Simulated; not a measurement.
# Fe3Co: one candidate structure, part 2 of 4

Where does Fe3Co go from the start given, BiF3 (D0_3) type (Fm-3m, No. 225)?

DFT r2SCAN, scalar-relativistic, plane waves, PAW. Earlier steps stand in the parts before.

**3. A loose first relaxation (candidate A)**

Contents of input.yaml:

```yaml
crystal:
  lattice:
    - [0.0, 2.9039827225, 2.9039827225]
    - [2.9039827225, 0.0, 2.9039827225]
    - [2.9039827225, 2.9039827225, 0.0]
  atoms:
    - { symbol: Fe, position: [0.5, 0.5, 0.5], spin: 3.0 }
    - { symbol: Fe, position: [0.25, 0.25, 0.25], spin: 3.24 }
    - { symbol: Fe, position: [0.75, 0.75, 0.75], spin: 3.24 }
    - { symbol: Co, position: [0.0, 0.0, 0.0], spin: 2.18 }
basis:
  ecutwfc: 500
kpoints:
  mp_grid: { grid: [6, 6, 6] }
hamiltonian:
  xc: r2scan
scf:
  occupations: { method: gaussian, width: 0.1 }
  lower_state_search: "off"
output:
  forces: true
  stress: true
  eigenvalues: true
  populations: true
magnetization:
  spin_polarized: true
relax:
  adjacent_minimum: "off"
  f_tol: 0.04
  max_steps: 70
  cell: { stress_tol: 0.4 }
```

Launch:

```console
> dft run input.yaml --threads 1 --pin off --max-ram 3072MiB --backend cpu --events-out ev --progress --plain --runs-dir out
```

Standard output:

```text
Warning: RAYON_NUM_THREADS=1 ignored (pool sized by the plan → 1); use --threads N
Engine: dft, x86_64-unknown-linux-gnu
Pseudopotentials: kind: paw
Pseudopotential: Fe, paw, valence charge 16, recommended cutoff 500 eV (meta_gga), Fe.paw
Pseudopotential: Co, paw, valence charge 17, recommended cutoff 500 eV (meta_gga), Co.paw
Functional definition: r2SCAN
  parameter k0 = 0.174
  parameter k1 = 0.065
  parameter a1 = 4.9479
  exchange = r2scan_x(k0 = k0, k1 = k1, a1 = a1)
  correlation = r2scan_c
Crystal: 4 atoms, lattice volume = 48.979 Å³
Basis set: ecut = 500 eV, 1243 PW (Γ), exchange–correlation on 120×120×120 points (64 copies of the dense FFT grid, shifted against one another)
Bands: 46, of which v1, the nominal top of the filled ones, is band 33 counted from 1 (32 counted from 0)
Symmetry: 48 space group operations
Space group: Fm-3m (ITA 225), of the structure as read, at distance tolerance 3.7e-5 Å
Magnetic group: BNS 225.116 (UNI 1618), of the structure as read, at distance tolerance 3.7e-5 Å
k-points: 16 of 216
Non-local potential: Fe, projectors of the file, l = 0: 3, l = 1: 2, l = 2: 3, l = 3: 1
Non-local potential: Co, projectors of the file, l = 0: 3, l = 1: 2, l = 2: 3, l = 3: 1
PAW form: soft (Blöchl's): semilocal exchange-correlation on the pseudo side does not see the compensation charge
PAW frozen core: Fe, regenerated for the run's functional (the file was generated under x = pbe(κ = 0.804, μ = 0.2195149727645171), c = pbe(β = 0.06672455060314922))
PAW frozen core: Co, regenerated for the run's functional (the file was generated under x = pbe(κ = 0.804, μ = 0.2195149727645171), c = pbe(β = 0.06672455060314922))
PAW one-centre angular grid: Fe, 590 points (default); XC on 160 Gauss nodes
PAW one-centre angular grid: Co, 590 points (default); XC on 160 Gauss nodes
Initial density: superposition of atomic densities (chi_scale 0.1, normalization cell)
Starting moments: Σ|m| = 11.66 μB on 4 of 4 sites
Initial wavefunctions: pseudopotential atomic-orbital guess
Functional: x = r2scan, c = r2scan; τ floored in thin density (d = 2e-4 eV/Å³)
iter 1 solved again at ethr=2.92e-3 eV; its pass at ethr=3.10e-3 eV (dr2=1.90e0 eV) is discarded
SCF iter   1: F=-18587.623349 eV  HF=-18587.363748 eV  |F-HF|=2.60e-1  |Δ(HF+E_count)|=         —  Δρ=5.23e-2 (↑2.78e-2 ↓5.23e-2)  dr2=1.90e0  dr2_τ=1.24e-1  dr2_m=2.94e-1  M=10.346 μB ∫|m|=10.536 μB  β_m=0.30  ethr=2.92e-3  ⟨swp⟩=1.0  Hψ=6831  notcnv=0
preconditioner: auto → Kerker (q_TF=auto, 2.860 Å⁻¹)  [metal: Δε(μ)=0.017 eV  Ē_g=8.937 eV  σ=0.100 eV  W_gap=0.09  n_scr=14 (ndim 8)  ℏωp=30.5 eV  f_vac=0.000  D(μ)=2.20/eV (n_scr^D=14)]
spin=Collinear: Kerker preconditioning applied to the charge; magnetization (m = ρ↑ − ρ↓) channel mixes plain (no charge-response kernel on spin).
SCF iter   2: F=-18587.843033 eV  HF=-18588.335953 eV  |F-HF|=4.93e-1  |Δ(HF+E_count)|=   9.72e-1  Δρ=6.21e-2 (↑1.64e-2 ↓6.21e-2)  dr2=1.64e0  dr2_τ=1.43e-2  dr2_m=4.11e-1  M=10.321 μB ∫|m|=10.700 μB  β_m=0.30  ethr=2.92e-3  ⟨swp⟩=3.2  Hψ=2649  notcnv=0  κ⁻¹=1.0e0(r=1)
SCF iter   3: F=-18589.263566 eV  HF=-18588.772333 eV  |F-HF|=4.91e-1  |Δ(HF+E_count)|=   4.36e-1  Δρ=2.65e-2 (↑1.11e-2 ↓2.65e-2)  dr2=1.54e-1  dr2_τ=2.11e-2  dr2_m=1.32e-1  M=10.290 μB ∫|m|=10.819 μB  β_m=0.30  ethr=2.52e-3  ⟨swp⟩=2.2  Hψ=2151  notcnv=0  defer=103  κ⁻¹=8.3e-3(r=2)
SCF iter   4: F=-18589.398123 eV  HF=-18589.062726 eV  |F-HF|=3.35e-1  |Δ(HF+E_count)|=   2.90e-1  Δρ=1.81e-2 (↑1.30e-2 ↓1.81e-2)  dr2=2.63e-2  dr2_τ=2.25e-3  dr2_m=9.98e-2  M=10.258 μB ∫|m|=10.920 μB  β_m=0.30  ethr=2.37e-4  ⟨swp⟩=2.1  Hψ=2367  notcnv=0  defer=123  κ⁻¹=3.5e-4(r=3)
SCF iter   5: F=-18589.454256 eV  HF=-18589.250387 eV  |F-HF|=2.04e-1  |Δ(HF+E_count)|=   1.88e-1  Δρ=1.48e-2 (↑1.26e-2 ↓1.48e-2)  dr2=1.10e-2  dr2_τ=1.63e-3  dr2_m=7.95e-2  M=10.221 μB ∫|m|=11.004 μB  β_m=1.00  ethr=4.04e-5  ⟨swp⟩=2.1  Hψ=2639  notcnv=0  defer=123  κ⁻¹=2.7e-4(r=4)
SCF iter   6: F=-18589.513307 eV  HF=-18589.428882 eV  |F-HF|=8.44e-2  |Δ(HF+E_count)|=   1.78e-1  Δρ=7.04e-3 (↑6.66e-3 ↓7.04e-3)  dr2=2.64e-2  dr2_τ=2.59e-4  dr2_m=1.37e-2  M=10.061 μB ∫|m|=11.199 μB  β_m=0.30  ethr=1.70e-5  ⟨swp⟩=2.4  Hψ=3007  notcnv=0  defer=123  κ⁻¹=2.0e-5(r=5)
SCF iter   7: F=-18589.528696 eV  HF=-18589.480603 eV  |F-HF|=4.81e-2  |Δ(HF+E_count)|=   5.17e-2  Δρ=5.24e-3 (↑5.23e-3 ↓5.24e-3)  dr2=1.24e-2  dr2_τ=3.50e-4  dr2_m=8.99e-3  M=10.055 μB ∫|m|=11.227 μB  β_m=1.00  ethr=1.70e-5  ⟨swp⟩=1.8  Hψ=2143  notcnv=0  defer=124  κ⁻¹=1.0e-6(r=6)
SCF iter   8: F=-18589.542381 eV  HF=-18589.507631 eV  |F-HF|=3.48e-2  |Δ(HF+E_count)|=   2.70e-2  Δρ=1.90e-3 (↑1.75e-3 ↓1.90e-3)  dr2=2.25e-3  dr2_τ=3.87e-5  dr2_m=1.04e-3  M=9.999 μB ∫|m|=11.276 μB  β_m=0.30  ethr=1.70e-5  ⟨swp⟩=2.0  Hψ=1921  notcnv=0  defer=124  κ⁻¹=3.7e-7(r=7)
SCF iter   9: F=-18589.543383 eV  HF=-18589.526167 eV  |F-HF|=1.72e-2  |Δ(HF+E_count)|=   1.85e-2  Δρ=2.41e-3 (↑1.08e-3 ↓2.41e-3)  dr2=2.88e-3  dr2_τ=2.79e-5  dr2_m=8.52e-4  M=10.005 μB ∫|m|=11.291 μB  β_m=0.30  ethr=3.46e-6  ⟨swp⟩=2.0  Hψ=2637  notcnv=0  defer=124  κ⁻¹=2.6e-7(r=8)
SCF iter  10: F=-18589.545557 eV  HF=-18589.536542 eV  |F-HF|=9.02e-3  |Δ(HF+E_count)|=   1.04e-2  Δρ=2.02e-3 (↑8.09e-4 ↓2.02e-3)  dr2=1.57e-3  dr2_τ=2.90e-5  dr2_m=6.88e-4  M=10.003 μB ∫|m|=11.301 μB  β_m=0.30  ethr=3.46e-6  ⟨swp⟩=2.1  Hψ=1830  notcnv=0  defer=124  κ⁻¹=4.3e-7(r=8)
SCF iter  11: F=-18589.547071 eV  HF=-18589.541852 eV  |F-HF|=5.22e-3  |Δ(HF+E_count)|=   5.31e-3  Δρ=1.48e-3 (↑6.93e-4 ↓1.48e-3)  dr2=4.56e-4  dr2_τ=1.40e-5  dr2_m=4.84e-4  M=10.003 μB ∫|m|=11.310 μB  β_m=1.00  ethr=2.42e-6  ⟨swp⟩=1.7  Hψ=1592  notcnv=0  defer=124  κ⁻¹=2.5e-6(r=8)
SCF iter  12: F=-18589.547569 eV  HF=-18589.544186 eV  |F-HF|=3.38e-3  |Δ(HF+E_count)|=   2.33e-3  Δρ=1.03e-3 (↑3.94e-4 ↓1.03e-3)  dr2=5.38e-4  dr2_τ=5.31e-6  dr2_m=1.20e-4  M=9.992 μB ∫|m|=11.322 μB  β_m=0.30  ethr=7.01e-7  ⟨swp⟩=2.0  Hψ=2473  notcnv=0  defer=124  κ⁻¹=3.2e-7(r=8)
SCF iter  13: F=-18589.548113 eV  HF=-18589.546136 eV  |F-HF|=1.98e-3  |Δ(HF+E_count)|=   1.95e-3  Δρ=3.87e-4 (↑3.87e-4 ↓3.08e-4)  dr2=3.62e-5  dr2_τ=3.99e-6  dr2_m=4.76e-5  M=9.990 μB ∫|m|=11.324 μB  β_m=0.30  ethr=7.01e-7  ⟨swp⟩=2.3  Hψ=2441  notcnv=0  defer=124  κ⁻¹=1.7e-6(r=8)
SCF iter  14: F=-18589.548244 eV  HF=-18589.547187 eV  |F-HF|=1.06e-3  |Δ(HF+E_count)|=   1.05e-3  Δρ=3.67e-4 (↑3.29e-4 ↓3.67e-4)  dr2=3.59e-5  dr2_τ=1.12e-6  dr2_m=4.75e-5  M=9.990 μB ∫|m|=11.327 μB  β_m=1.00  ethr=5.58e-8  ⟨swp⟩=2.0  Hψ=2344  notcnv=0  defer=124  κ⁻¹=4.0e-6(r=8)
SCF iter  15: F=-18589.548280 eV  HF=-18589.547696 eV  |F-HF|=5.84e-4  |Δ(HF+E_count)|=   5.09e-4  Δρ=3.74e-4 (↑1.73e-4 ↓3.74e-4)  dr2=1.14e-4  dr2_τ=6.66e-7  dr2_m=1.20e-5  M=9.987 μB ∫|m|=11.331 μB  β_m=1.20  ethr=5.52e-8  ⟨swp⟩=2.0  Hψ=2325  notcnv=0  defer=124
Mixer restart at iter 15: flushing history
spin-set hold released at iteration 15 (settled: charge residual and site-moment steps within their bounds): the magnetisation degrees of freedom join the quasi-Newton model from the next iteration; the mixer history was flushed
SCF iter  16: F=-18589.548394 eV  HF=-18589.548008 eV  |F-HF|=3.86e-4  |Δ(HF+E_count)|=   3.12e-4  Δρ=2.43e-4 (↑1.08e-4 ↓2.43e-4)  dr2=1.63e-5  dr2_τ=3.11e-7  dr2_m=6.21e-6  M=9.985 μB ∫|m|=11.332 μB  β_m=1.20  ethr=5.52e-8  ⟨swp⟩=2.0  Hψ=2356  notcnv=0  defer=124  κ⁻¹=1.0e0(r=1)
SCF iter  17: F=-18589.548413 eV  HF=-18589.548173 eV  |F-HF|=2.40e-4  |Δ(HF+E_count)|=   1.65e-4  Δρ=1.79e-4 (↑9.48e-5 ↓1.79e-4)  dr2=2.28e-5  dr2_τ=1.15e-7  dr2_m=2.87e-6  M=9.985 μB ∫|m|=11.333 μB  β_m=1.20  ethr=2.50e-8  ⟨swp⟩=2.2  Hψ=2254  notcnv=0  defer=124  κ⁻¹=2.4e-2(r=2)
SCF iter  18: F=-18589.548442 eV  HF=-18589.548357 eV  |F-HF|=8.55e-5  |Δ(HF+E_count)|=   1.84e-4  Δρ=1.27e-4 (↑7.90e-5 ↓1.27e-4)  dr2=1.41e-5  dr2_τ=7.33e-8  dr2_m=9.10e-7  M=9.984 μB ∫|m|=11.334 μB  β_m=1.20  ethr=2.50e-8  ⟨swp⟩=2.0  Hψ=2328  notcnv=0  defer=124  κ⁻¹=4.1e-3(r=3)
SCF iter  19: F=-18589.548465 eV  HF=-18589.548460 eV  |F-HF|=4.96e-6  |Δ(HF+E_count)|=   1.04e-4  Δρ=7.02e-5 (↑6.27e-5 ↓7.02e-5)  dr2=4.13e-6  dr2_τ=5.17e-8  dr2_m=1.78e-8  M=9.984 μB ∫|m|=11.336 μB  β_m=1.20  ethr=2.16e-8  ⟨swp⟩=2.0  Hψ=2376  notcnv=0  defer=124  κ⁻¹=2.1e-3(r=4)
SCF iter  20: F=-18589.548462 eV  HF=-18589.548414 eV  |F-HF|=4.79e-5  |Δ(HF+E_count)|=   4.63e-5  Δρ=1.09e-4 (↑4.25e-5 ↓1.09e-4)  dr2=6.17e-6  dr2_τ=5.52e-8  dr2_m=9.80e-7  M=9.983 μB ∫|m|=11.337 μB  β_m=1.20  ethr=6.35e-9  ⟨swp⟩=2.3  Hψ=2422  notcnv=0  defer=124  κ⁻¹=9.7e-4(r=5)
SCF iter  21: F=-18589.548466 eV  HF=-18589.548445 eV  |F-HF|=2.09e-5  |Δ(HF+E_count)|=   3.10e-5  Δρ=6.42e-5 (↑2.25e-5 ↓6.42e-5)  dr2=2.36e-6  dr2_τ=1.43e-8  dr2_m=3.79e-7  M=9.983 μB ∫|m|=11.336 μB  β_m=1.20  ethr=6.35e-9  ⟨swp⟩=2.0  Hψ=2248  notcnv=0  defer=124  κ⁻¹=2.7e-4(r=6)
SCF iter  22: F=-18589.548469 eV  HF=-18589.548467 eV  |F-HF|=1.65e-6  |Δ(HF+E_count)|=   2.24e-5  Δρ=2.38e-5 (↑1.10e-5 ↓2.38e-5)  dr2=3.66e-7  dr2_τ=2.09e-9  dr2_m=5.32e-8  M=9.982 μB ∫|m|=11.335 μB  β_m=1.20  ethr=3.63e-9  ⟨swp⟩=2.0  Hψ=2335  notcnv=0  defer=124  κ⁻¹=4.7e-5(r=7)
SCF iter  23: F=-18589.548469 eV  HF=-18589.548469 eV  |F-HF|=2.61e-7  |Δ(HF+E_count)|=   1.84e-6  Δρ=9.00e-6 (↑5.94e-6 ↓9.00e-6)  dr2=4.52e-8  dr2_τ=1.20e-9  dr2_m=2.39e-9  M=9.982 μB ∫|m|=11.335 μB  β_m=1.20  ethr=1.54e-10  ⟨swp⟩=8.2  Hψ=7370  notcnv=0  κ⁻¹=1.4e-5(r=8)
SCF iter  24: F=-18589.548469 eV  HF=-18589.548469 eV  |F-HF|=6.88e-9  |Δ(HF+E_count)|=   2.10e-7  Δρ=1.32e-5 (↑4.22e-6 ↓1.32e-5)  dr2=1.26e-7  dr2_τ=5.19e-10  dr2_m=1.05e-8  M=9.982 μB ∫|m|=11.335 μB  β_m=1.20  ethr=6.96e-11  ⟨swp⟩=4.6  Hψ=5088  notcnv=0  κ⁻¹=1.4e-5(r=8)
SCF iter  25: F=-18589.548470 eV  HF=-18589.548469 eV  |F-HF|=9.06e-8  |Δ(HF+E_count)|=   1.75e-8  Δρ=3.10e-6 (↑1.92e-6 ↓3.10e-6)  dr2=1.05e-8  dr2_τ=4.54e-11  dr2_m=2.42e-10  M=9.982 μB ∫|m|=11.335 μB  ethr=6.96e-11  ⟨swp⟩=2.4  Hψ=4882  notcnv=0
SCF 1 converged in 25 iterations: F = -18589.548470 eV  dr2 = 1.05e-8
relax step   1: F+E_penalty+E_count = -18589.54846952 eV  Δ(F+E_penalty+E_count) = +0.000e0 eV  max|allowed force component| = 4.048e-18 eV/Å  Δτ_max = 0.0000 Å  P = -11.456 GPa  Ω = 48.979 Å³  (25 SCF iters, dr2 threshold 1.00e-7 eV, accepted)
[... 22 lines left out ...]
relax step   2: F+E_penalty+E_count = -18589.66763726 eV  Δ(F+E_penalty+E_count) = -1.192e-1 eV  max|allowed force component| = 4.626e-17 eV/Å  Δτ_max = 0.0000 Å  P = -4.371 GPa  Ω = 46.704 Å³  energy of the carried Pulay correction = +2.698e-3 eV  (14 SCF iters, dr2 threshold 4.00e-7 eV, accepted)
[... 16 lines left out ...]
relax step   3: F+E_penalty+E_count = -18589.68255783 eV  Δ(F+E_penalty+E_count) = -1.492e-2 eV  max|allowed force component| = 2.833e-17 eV/Å  Δτ_max = 0.0000 Å  P = +1.292 GPa  Ω = 45.403 Å³  energy of the carried Pulay correction = +4.301e-3 eV  (10 SCF iters, dr2 threshold 4.00e-7 eV, accepted)
[... 14 lines left out ...]
relax step   4: F+E_penalty+E_count = -18589.68331495 eV  Δ(F+E_penalty+E_count) = -7.571e-4 eV  max|allowed force component| = 2.371e-17 eV/Å  Δτ_max = 0.0000 Å  P = +0.006 GPa  Ω = 45.675 Å³  energy of the carried Pulay correction = +3.962e-3 eV  (8 SCF iters, dr2 threshold 4.00e-7 eV, accepted)
[... 16 lines left out ...]
relax step   5: F+E_penalty+E_count = -18589.68008187 eV  Δ(F+E_penalty+E_count) = +3.233e-3 eV  max|allowed force component| = 2.024e-17 eV/Å  Δτ_max = 0.0000 Å  P = -0.061 GPa  Ω = 45.675 Å³  stress off target by 6.13e-2 GPa  SCF on the basis re-selected at this cell (its energy is not comparable with the rows above)  (10 SCF iters)
basis re-selected at this cell: Δ(F+E_penalty+E_count) = +3.233e-3 eV, ΔP = -0.067 GPa vs the last step (what re-selecting the basis moved, of the pressure what is left beyond the Pulay correction that the steps carried, after the strain that the cell walked since its last selection, with what the two solves' SCF thresholds leave and, on support functions, any second-order correction that the steps lacked; it is no measure of the basis error at this ecutwfc). This SCF's stress stands 6.13e-2 GPa from its target on what of the cell is left free (relax.cell.stress_tol is 4.00e-1 GPa) and its largest allowed force component is 2.02e-17 eV/Å (relax.f_tol is 4.00e-2 eV/Å): within both
SCF converged after 10 iterations
Stability not checked: this state was not tested for a lower state beside it, because the mixer in use, unlike msr1, does not test its closes by its own steps (another_mixer; see scf.mixing.algorithm and scf.lower_state_search)
Magnetization: 9.6432 μB (37.3216 up, 27.6784 down)
Absolute magnetization: 10.9519 μB (∫|ρ↑−ρ↓|, with the PAW one-centre terms)
Spin contamination: 0.4527 ħ² per cell (⟨S²⟩ above its minimum at these occupations)
Per-site moments (μB) at R_I (Å): [(2.594550481875023, 1.0135299301846656), (2.854501841837606, 1.0135299301846656), (2.8545018418376054, 1.0135299301846654), (1.9380766492621078, 1.0135299301846654)]
Free energy (F): -18589.680082 eV
Harris-Foulkes:  -18589.680082 eV  (|F-HF|=7.71e-10)
Internal energy: -18589.671379 eV  (E = F + TS)
E sigma→0 (E₀):  -18589.675730 eV
Entropy (-TS):   -0.008703 eV (-2.176 meV/atom)
Fermi energy:    18.268691 eV
--- Per-component energies (eV) ---
  E_band       = -991.615073
  E_kinetic    = 1501.203917
  E_local      = -9133.283378  (includes V_loc(G=0)·N_el)
  E_nonlocal   = 1124.666468
  E_hartree    = 3835.295616
  E_xc         = -496.884621
  E_vxc        = -733.682727  (∫ρ·V_xc dr)
  E_paw        = -5661.241064  (= ΣΔE_a)
  E_vpaw       = -1472.163769  (= ΣTr[D̂ρ^β])
  E_aug_tail   = 0.000832  (compensation charges beyond the density's cutoff)
  E_vtau       = 51.054153  (kinetic-family band-sum trace: ∫τ·v_τ [+ j·A + Jᵃ·Aᵃ] dr)
  E_ewald      = -9758.265518
  E_core_change = -1.163631  (= ΣΔE_core)
  E_smearing   = -0.008703  (= −TS)
  E_closure    = 0.000000  (closes the sum)
  Σ components = -18589.680082   (vs F -18589.680082, Δ=0.00e0)
--- Forces (eV/Å), atoms counted from 1 ---
  atom   1  Fe    -0.00000000    -0.00000000    -0.00000000
  atom   2  Fe     0.00000000     0.00000000    -0.00000000
  atom   3  Fe    -0.00000000    -0.00000000     0.00000000
  atom   4  Co     0.00000000    -0.00000000     0.00000000
  max |Σ_I F_I| component: 9.25e-18 eV/Å
--- Stress (GPa, compression-positive) ---
       -0.061288       0.000000       0.000000
        0.000000      -0.061288       0.000000
        0.000000       0.000000      -0.061288
  P = ⅓ Tr σ = -0.0613 GPa (-0.613 kbar)
--- Band table (eV; the first three rows and the last of 32) ---
  k-point 0 ↑: bands = ["-82.0532", "-74.1228", "-74.1049", "-73.4516", "-43.8490", "-43.8490", "-43.8490", "-38.8243", "-38.8243", "-38.8243", "-38.7895", "-38.7895", "-38.7895", "-38.1438", "-38.1438", "-38.1438", "9.3515", "12.6566", "12.6566", "14.1528", "14.1528", "14.1528", "14.4021", "14.4021", "14.4021", "15.1057", "15.1057", "15.1057", "15.9594", "15.9594", "16.3472", "16.3472", "16.6355", "16.6355", "17.4313", "17.4313", "17.4313", "26.6647", "26.6647", "26.6647", "26.6726", "26.6726", "26.6726", "28.2004", "28.2004", "28.2004"]
[... 3 lines left out ...]
--- Relaxed structure (4 steps of the walk, 4 accepted, 1 SCFs on fresh bases) ---
  F+E_penalty+E_count = -18589.68008187 eV   max|allowed force component| = 2.024e-17 eV/Å   (the final SCF, on the basis selected at the relaxed cell)
  cell:  # Å, volume = 45.6747 Å³
    - [-3.6941447221045555e-34, 2.8371480146611363, 2.8371480146611363]
    - [2.8371480146611363, -2.117764002916977e-34, 2.8371480146611363]
    - [2.8371480146611363, 2.8371480146611363, 9.553822561679229e-35]
  atoms:
    - { symbol: Fe, position: [0.5000000000000001, 0.5000000000000001, 0.5000000000000001] }
    - { symbol: Fe, position: [0.25000000000000006, 0.25000000000000006, 0.25000000000000006] }
    - { symbol: Fe, position: [0.75, 0.75, 0.75] }
    - { symbol: Co, position: [2.0183217759416386e-34, -2.3352429832453427e-34, -7.873376314963265e-35] }
--- Löwdin populations: 4 sites ---
  site symbol       q [e]    m [muB]
     0     Fe     15.8194     2.6171
     1     Fe     15.7162     2.8626
     2     Fe     15.7162     2.8626
     3     Co     16.7159     1.8824
  spilling = 0.015881 (of n_electrons = 65.000000)
```

It took 49 s on 1 thread of Intel Xeon Platinum 8488C (Sapphire Rapids), shared host; peak memory 0.57 GiB.

Step by step:

| step | energy from step 1 (eV/cell) | largest force component (eV/Å) | pressure (GPa) | volume (Å³) |
| --- | --- | --- | --- | --- |
| 1 | 0.0000 | 0.0000 | -11.46 | 48.98 |
| 2 | -0.1192 | 0.0000 | -4.37 | 46.70 |
| 3 | -0.1341 | 0.0000 | 1.29 | 45.40 |
| 4 | -0.1348 | 0.0000 | 0.01 | 45.67 |
| 5 | -0.1316 | 0.0000 | -0.06 | 45.67 |

Step 1 is the start. Step 5 repeats the geometry before it on a plane-wave basis chosen anew for that cell, so its energy need not be comparable with the rows above.

Lengths and angles in the start's conventional setting:

|  | before | after | change |
| --- | --- | --- | --- |
| a (Å) | 5.808 | 5.674 | -2.3 % |
| b (Å) | 5.808 | 5.674 | -2.3 % |
| c (Å) | 5.808 | 5.674 | -2.3 % |
| volume (Å³/atom) | 12.24 | 11.42 | -6.7 % |
| shortest distance (Å) | 2.515 | 2.457 | -2.3 % |
| space group (0.01 Å) | Fm-3m | Fm-3m | same |

Forces and stress were held to the start's 48 operations: a distortion of lower symmetry was not tested.

Per atom:

```
atom  moment in the atom's sphere (μB)  Löwdin electrons
 Fe1                              2.59             15.82
 Fe2                              2.85             15.72
 Fe3                              2.85             15.72
 Co4                              1.94             16.72
```

The Löwdin counts miss 1.03 of the 65 electrons, which the atomic orbitals do not span, so they are no charges.

(Continued in part 3 of 4.)
